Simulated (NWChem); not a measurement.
**SVWN5/cc-pVDZ run of CH3Cl (chloromethane)**

What is the electronic atomisation energy of CH3Cl (chloromethane) at SVWN5/cc-pVDZ? 

Program for the calculation: NWChem 7.3.0.

### Step 1. The structure to begin with

The species is CH3Cl (5 atoms), typed as a singlet with charge 0. As SMILES, `CCl`. The coordinates come from a PBE0-D4/def2-TZVP relaxation.

Bond lengths: C1–Cl2 1.773 Å, C1–H3 1.087 Å, C1–H4 1.088 Å, C1–H5 1.088 Å. Angles: Cl2–C1–H3 108.7°, Cl2–C1–H4 108.7°, Cl2–C1–H5 108.6°, H3–C1–H4 110.3°, H3–C1–H5 110.3°, H4–C1–H5 110.3°.

### Step 2. A single-point energy at SVWN5/cc-pVDZ (run 1)

File test.nw:

```
START test
TITLE "CH3Cl"
memory total 2200 mb

GEOMETRY noautosym nocenter noautoz
 C     -0.120900     0.010000     0.051300
 Cl     1.469400    -0.290800    -0.672500
 H     -0.284800    -0.715400     0.844700
 H     -0.880000    -0.097100    -0.720100
 H     -0.133800     1.019700     0.455100
END

BASIS spherical bse
 * library cc-pVDZ
END

DFT
 xc slater vwn_5
 grid lebedev 75 11
 convergence energy 1e-08
 maxiter 100
 mulliken
 noprint "final vectors analysis"
END

TASK dft energy
```

Launch:

```bash
$ nwchem test.nw > test.out
```

Standard output:

```text
Northwest Computational Chemistry Package (NWChem) 7.3.0
             --------------------------------------------------------

           Job information
           ---------------

    nwchem branch   = 7.3.0
    use scalapack   = T
    input           = test.nw
    prefix          = test.
    data base       = ./test.db
    status          = startup
    nproc           =        1

           Memory information
           ------------------

[... 5 lines left out ...]
    hardfail = no
[... 117 lines left out ...]
  convergence criterion.
[... 36 lines left out ...]
          Spatial weights used:  Erf1
[... 31 lines left out ...]
 Total energy =    -499.381509
[... 57 lines left out ...]
         Total DFT energy =     -498.229979890233
[... 3 lines left out ...]
 Nuclear repulsion energy =       51.538290886730
[... 39 lines left out ...]
     Multipole analysis of the density
     ---------------------------------

     L   x y z        total         alpha         beta         nuclear
     -   - - -        -----         -----         ----         -------
     0   0 0 0     -0.000000    -13.000000    -13.000000     26.000000

     1   1 0 0     -0.652027    -22.016099    -22.016099     43.380172
[... 8 lines of this table left out ...]
     2   0 0 2    -14.865720    -23.758560    -23.758560     32.651400

 Task  times  cpu:        3.9s     wall:        3.9s
 Total times  cpu:        3.9s     wall:        3.9s
```

Run time: 4.8 s. Hardware: 1 thread of Intel Xeon 6975P-C (Granite Rapids), shared host; peak memory 0.11 GiB.

### Step 3. The C atom (run 2)

File calc.nw:

```
start calc
title "C SVWN5"
memory total 2200 mb
charge 0

geometry noautosym nocenter noautoz
  C     0.000000    0.000000    0.000000
end

basis spherical bse
  * library cc-pVDZ
end

dft
  xc slater vwn_5
  mult 3
  grid lebedev 75 11
  convergence energy 1e-08
  maxiter 100
  mulliken
  noprint "final vectors analysis"
end

task dft energy
```

Run the same way, it converges to -37.45778 Eh (log not shown).

Run 3 isn't shown in full; the table further down has it.

### Step 4. The H atom (run 4)

File h.nw:

```
start h
title "H"
memory stack 880 mb heap 220 mb global 1100 mb

geometry units angstroms noautosym nocenter noautoz
   H     0.000000    0.000000    0.000000
end

basis "ao basis" spherical bse
   * library cc-pVDZ
end

dft
   xc slater vwn_5
   mult 2
   grid lebedev 75 11
   convergence energy 1e-08
   maxiter 100
   mulliken
   print low
end

task dft energy
```

Launch:

```bash
$ nwchem h.nw > h.out
```

Standard output:

```text
Northwest Computational Chemistry Package (NWChem) 7.3.0
             --------------------------------------------------------

           Job information
           ---------------

    nwchem branch   = 7.3.0
    use scalapack   = T
    input           = h.nw
    prefix          = h.
    data base       = ./h.db
    status          = startup
    nproc           =        1

           Memory information
           ------------------

[... 5 lines left out ...]
    hardfail = no
[... 32 lines left out ...]
            Nuclear Dipole moment (a.u.)
[... 64 lines left out ...]
         Total DFT energy =       -0.477466855903
[... 1 line left out ...]
           Coulomb energy =        0.302480529943
[... 1 line left out ...]
 Nuclear repulsion energy =        0.000000000000
[... 25 lines left out ...]
    Atom       Charge   Shell Charges
 -----------   ------   -------------------------------------------------------
    1 H    1     1.00   0.51  0.49  0.00

     ------------------------------------------
      Spin Density - Lowdin Population Analysis
     ------------------------------------------

    Atom       Charge   Shell Charges
 -----------   ------   -------------------------------------------------------
    1 H    1     1.00   0.51  0.49  0.00

     --------------------------
     Expectation value of S2:
     --------------------------
      <S2> =      0.7500 (Exact =     0.7500)

 Task  times  cpu:        0.0s     wall:        0.0s
 Total times  cpu:        0.1s     wall:        0.1s
```

It took 0.65 s on 1 thread of Intel Xeon 6975P-C (Granite Rapids), shared host; peak memory 0.1 GiB.

### Step 5. The series

```tsv
run	level	partner	energy (Eh)	wall time
1	SVWN5/cc-pVDZ	base	-498.229980	4.8 s
2	USVWN5/cc-pVDZ	atoms	-37.457783	0.73 s
3	USVWN5/cc-pVDZ	atoms	-458.638416	1.4 s
4	USVWN5/cc-pVDZ	atoms	-0.477467	0.65 s
```

### Step 6. Summary of results

Level: SVWN5/cc-pVDZ.

| quantity | value |
| --- | --- |
| H atom: total energy | -0.47747 Eh |
| H atom: ⟨S²⟩ | 0.750 |
| electronic atomisation energy | 19.086 eV |

**Reading.** Taking the molecule apart into free atoms costs 19.09 eV (1841 kJ/mol), before zero-point energy and without spin-orbit coupling. All runs together took 7.6 s, the longest 4.8 s.
